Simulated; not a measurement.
# Te3Pb2: the cost of one run

Computed with an electronic-structure code (DFT PBE, scalar-relativistic, plane waves, PAW, unless a step's input says otherwise).

### Step 1. The system as given

It takes space group P-4m2 (No. 115, tetragonal). Conventional cell: a = 4.254 Å, b = 4.254 Å, c = 7.882 Å, α = 90.00°, β = 90.00°, γ = 90.00°. Around Te (site symmetry -4m2) lie 4 Pb at 2.93 Å. Around Te (site symmetry 2mm) lie 5 Pb at 2.96 to 3.14 Å. Pb (site symmetry 2mm) has 7 Te at 2.93 to 3.14 Å in its first shell of neighbours.

Structure file:

```cif
data_structure
_symmetry_space_group_name_H-M 'P 1'
_symmetry_Int_Tables_number 1
_cell_length_a 4.2536
_cell_length_b 4.2536
_cell_length_c 7.8822
_cell_angle_alpha 90.000
_cell_angle_beta 90.000
_cell_angle_gamma 90.000
_cell_volume 142.61
loop_
_atom_site_label
_atom_site_type_symbol
_atom_site_fract_x
_atom_site_fract_y
_atom_site_fract_z
_atom_site_occupancy
Te1 Te 0.00000 0.00000 0.00000 1
Te2 Te 0.50000 0.00000 0.63162 1
Te3 Te 0.00000 0.50000 0.36838 1
Pb1 Pb 0.50000 0.00000 0.25601 1
Pb2 Pb 0.00000 0.50000 0.74399 1
```

A structure generator made this guess: species swapped into a database cell of P2Rh3 (P-4m2, No. 115), with Pb on the P sites and Te on the Rh sites. Lengths come from tabulated atomic sizes and are only a guess.

### Step 2. Probe: one point on a coarse mesh

input.yaml reads:

```yaml
crystal:
  lattice:
    - [4.25358236, 0.0, 0.0]
    - [0.0, 4.25358236, 0.0]
    - [0.0, 0.0, 7.88218346]
  atoms:
    - { symbol: Te, position: [0.0, 0.0, 0.0] }
    - { symbol: Te, position: [0.5, 0.0, 0.63161503] }
    - { symbol: Te, position: [0.0, 0.5, 0.36838497] }
    - { symbol: Pb, position: [0.5, 0.0, 0.25600602] }
    - { symbol: Pb, position: [0.0, 0.5, 0.74399398] }
basis:
  ecutwfc: 420
kpoints:
  mp_grid: { grid: [4, 4, 2] }
hamiltonian:
  xc: pbe
scf:
  occupations: { method: gaussian, width: 0.1 }
  lower_state_search: "off"
output:
  forces: true
  stress: true
  eigenvalues: true
```

The run is started by

```sh
dft run input.yaml --threads 1 --pin off --max-ram 2560MiB --backend cpu --events-out ev --progress --plain --runs-dir out
```

Q: Estimate wall time and peak memory on 1 thread of Intel Xeon 6975P-C (Granite Rapids), shared host.

About 3 s, with a peak of 0.43 GiB.
